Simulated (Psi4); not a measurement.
# M06-2X/6-31G(d) (spherical functions) run of CHClFNSi (SMILES FC1=N[SiH]1Cl)

Aim: the vertical ionisation energy of CHClFNSi at M06-2X/6-31G* (spherical functions), from 2 runs. 

Program for the calculation: Psi4 1.11.

1 further run of the same task is left out (it didn't finish).

### Step 1. The system as given

The species is CHClFNSi (6 atoms), meant as a singlet with charge 0. SMILES: `FC1=N[SiH]1Cl`. The shape is that of a PBE0-D4/def2-TZVP optimisation.

Bond lengths: F1–C2 1.310 Å, C2–N3 1.270 Å, C2–Si4 1.756 Å, N3–Si4 1.774 Å, Si4–Cl5 2.023 Å, Si4–H6 1.469 Å. Angles: F1–C2–N3 128.1°, F1–C2–Si4 162.2°, N3–C2–Si4 69.7°, C2–N3–Si4 68.1°, C2–Si4–N3 42.2°, C2–Si4–Cl5 123.2°, N3–Si4–Cl5 119.8°, C2–Si4–H6 125.2°, N3–Si4–H6 120.9°, Cl5–Si4–H6 109.4°.

### Step 2. The energy at M06-2X/6-31G(d) (spherical functions)

File chclfnsi.json:

```json
{
  "schema_name": "qcschema_input",
  "schema_version": 1,
  "molecule": {
    "schema_name": "qcschema_molecule",
    "schema_version": 2,
    "symbols": ["F", "C", "N", "Si", "Cl", "H"],
    "geometry": [0.29914365, -4.31103221, -1.20696808, 0.40931468, -1.97230716, -0.40081091, 2.34382731, -0.74020572, 0.30424591, -0.44200694, 1.12098554, 0.44370769, -0.99342902, 3.91211102, -2.10987922, -1.53748117, 1.86969503, 2.88258823],
    "molecular_charge": 0,
    "molecular_multiplicity": 1,
    "fix_symmetry": "c1",
    "fix_com": true,
    "fix_orientation": true
  },
  "driver": "energy",
  "model": {
    "method": "m06-2x",
    "basis": "6-31G*"
  },
  "keywords": {
    "puream": true,
    "e_convergence": 1e-09,
    "d_convergence": 1e-08,
    "scf_type": "pk",
    "dft_radial_points": 99,
    "dft_spherical_points": 590
  }
}
```

On the command line:

```console
$ psi4 --qcschema chclfnsi.json -n 1 --memory 2200MB
```

stdout:

```text
[...]
  Running in c1 symmetry.
[...]
  Nuclear repulsion =  257.916144839213416
[...]
  Multiplicity = 1
[...]
  Nalpha       = 27
  Nbeta        = 27
[...]
    Number of basis functions: 80
[...]
   @RKS iter   1:  -942.68347729701588   -2.01510e-02   6.94038e-03 ADIIS/DIIS
[...]
   @RKS iter  13:  -942.82926262163824   -6.82121e-13   4.02206e-09 DIIS
[...]
    Orbital Energies [Eh]
    ---------------------
    Doubly Occupied:
       1A   -102.664688     2A    -67.089870     3A    -25.295895
       4A    -14.783109     5A    -10.682604     6A     -9.831344
       7A     -7.551557     8A     -7.547271     9A     -7.546928
      10A     -5.633855    11A     -3.942673    12A     -3.942036
      13A     -3.940363    14A     -1.404597    15A     -1.069712
      16A     -0.954768    17A     -0.715367    18A     -0.650013
      19A     -0.595187    20A     -0.573870    21A     -0.537492
      22A     -0.493423    23A     -0.461919    24A     -0.431433
      25A     -0.408566    26A     -0.406057    27A     -0.325587
[...]
  @RKS Final Energy:  -942.82926262163824
   => Energetics <=
    Nuclear Repulsion Energy =            257.9161448392134162
    One-Electron Energy =               -1814.4551590849259810
    Two-Electron Energy =                 648.1211819125137481
    DFT Exchange-Correlation Energy =     -34.4114302884392913
    Empirical Dispersion Energy =           0.0000000000000000
    VV10 Nonlocal Energy =                  0.0000000000000000
    Total Energy =                       -942.8292626216382359
[...]
 Multipole Moments:
 ------------------------------------------------------------------------------------
     Multipole            Electronic (a.u.)      Nuclear  (a.u.)        Total (a.u.)
 ------------------------------------------------------------------------------------
 L = 1.  Multiply by 2.5417464519 to convert [e a0] to [Debye]
 Dipole X            :          2.3442095           -3.0588996           -0.7146901
 Dipole Y            :        -27.9679986           28.2548070            0.2868084
 Dipole Z            :         38.3356870          -37.9113077            0.4243793
 Magnitude           :                                                    0.8792831
[...]
```

The result, in JSON:

```text
{
 "driver": "energy",
 "model": {
  "method": "m06-2x",
  "basis": "6-31G*"
 },
 "success": true,
 "return_result": -942.8292626216382,
 "properties": {
  "calcinfo_nbasis": 80,
  "calcinfo_nmo": 80,
  "calcinfo_nalpha": 27,
  "calcinfo_nbeta": 27,
  "calcinfo_natom": 6,
  "nuclear_repulsion_energy": 257.9161448392134,
  "return_energy": -942.8292626216382,
  "scf_one_electron_energy": -1814.455159084926,
  "scf_two_electron_energy": 648.1211819125137,
  "scf_xc_energy": -34.41143028843929,
  "scf_dipole_moment": [-0.7146901012635083, 0.28680839097720323, 0.42437934244608755],
  "scf_total_energy": -942.8292626216382,
  "scf_iterations": 13
 }
}
```

Run time: 17 s. Hardware: 1 thread of Intel Xeon 6975P-C (Granite Rapids), shared host; peak memory 1.1 GiB.

### Step 3. The doublet cation at the same level

File chclfnsi.inp:

```
memory 2200 mb

molecule m {
  1 2
  F      0.158300    -2.281300    -0.638700
  C      0.216600    -1.043700    -0.212100
  N      1.240300    -0.391700     0.161000
  Si    -0.233900     0.593200     0.234800
  Cl    -0.525700     2.070200    -1.116500
  H     -0.813600     0.989400     1.525400
  symmetry c1
}

set {
  basis 6-31G*
  reference uks
  puream true
  e_convergence 1e-09
  d_convergence 1e-08
  scf_type pk
  dft_radial_points 99
  dft_spherical_points 590
  maxiter 100
}

e_tot, wfn = energy('m06-2x', return_wfn=True)
```

On the command line:

```console
$ psi4 -n 1 chclfnsi.inp chclfnsi.out
```

chclfnsi.out:

```text
[...]
  Running in c1 symmetry.
[...]
  Nuclear repulsion =  257.916144657430209
[...]
  Multiplicity = 2
[...]
  Nalpha       = 27
  Nbeta        = 26
[...]
    Number of basis functions: 80
[...]
   @UKS iter   1:  -942.36536274016078    2.97964e-01   5.38662e-03 DIIS/ADIIS
[...]
   @UKS iter  18:  -942.45856152338945   -3.52429e-12   4.85985e-09 DIIS
[...]
   @S^2 Observed:                7.552144346E-01
[...]
    Orbital Energies [Eh]
    ---------------------
    Alpha Occupied:
       1A   -102.875291     2A    -67.355749     3A    -25.559531
       4A    -15.110783     5A    -10.978743     6A    -10.040185
       7A     -7.760404     8A     -7.757068     9A     -7.754953
      10A     -5.897027    11A     -4.207540    12A     -4.205106
      13A     -4.201886    14A     -1.661535    15A     -1.379444
      16A     -1.160722    17A     -0.976189    18A     -0.932166
      19A     -0.849936    20A     -0.835441    21A     -0.804806
      22A     -0.732350    23A     -0.724274    24A     -0.660822
      25A     -0.658196    26A     -0.616056    27A     -0.609633
    Alpha Virtual:
[...]
  @UKS Final Energy:  -942.45856152338945
   => Energetics <=
    Nuclear Repulsion Energy =            257.9161446574302090
    One-Electron Energy =               -1801.0620110209367795
    Two-Electron Energy =                 634.9098323101076176
    DFT Exchange-Correlation Energy =     -34.2225274699903323
    Empirical Dispersion Energy =           0.0000000000000000
    VV10 Nonlocal Energy =                  0.0000000000000000
    Total Energy =                       -942.4585615233894487
[...]
 Multipole Moments:
 ------------------------------------------------------------------------------------
     Multipole            Electronic (a.u.)      Nuclear  (a.u.)        Total (a.u.)
 ------------------------------------------------------------------------------------
 L = 1.  Multiply by 2.5417464519 to convert [e a0] to [Debye]
 Dipole X            :          0.1932903           -0.4624778           -0.2691875
 Dipole Y            :         -1.7563616            1.4357175           -0.3206441
 Dipole Z            :         -1.7615982            2.7001277            0.9385295
 Magnitude           :                                                    1.0276732
[...]
```

Wall time 31 s (1 thread of Intel Xeon 6975P-C (Granite Rapids), shared host); peak memory 1.1 GiB.

### Step 4. Summary of results

Level: M06-2X/6-31G* (spherical functions).

```
                                          quantity          value
                    singlet CHClFNSi: total energy  -942.82926 Eh
                   singlet CHClFNSi: dipole moment         2.23 D
                     singlet CHClFNSi: HOMO energy       -8.86 eV
                     singlet CHClFNSi: LUMO energy        0.16 eV
                   singlet CHClFNSi: HOMO–LUMO gap        9.02 eV
                      doublet cation: total energy  -942.45856 Eh
doublet cation: HOMO energy (highest over α and β)      -16.59 eV
 doublet cation: LUMO energy (lowest over α and β)      -11.36 eV
                              doublet cation: ⟨S²⟩          0.755
vertical ionisation energy (to the doublet cation)      10.087 eV
```

In words: The vertical ionisation energy comes to 10.09 eV (973 kJ/mol). The negative HOMO energy of the first species, 8.86 eV, lies 1.23 eV below that difference.
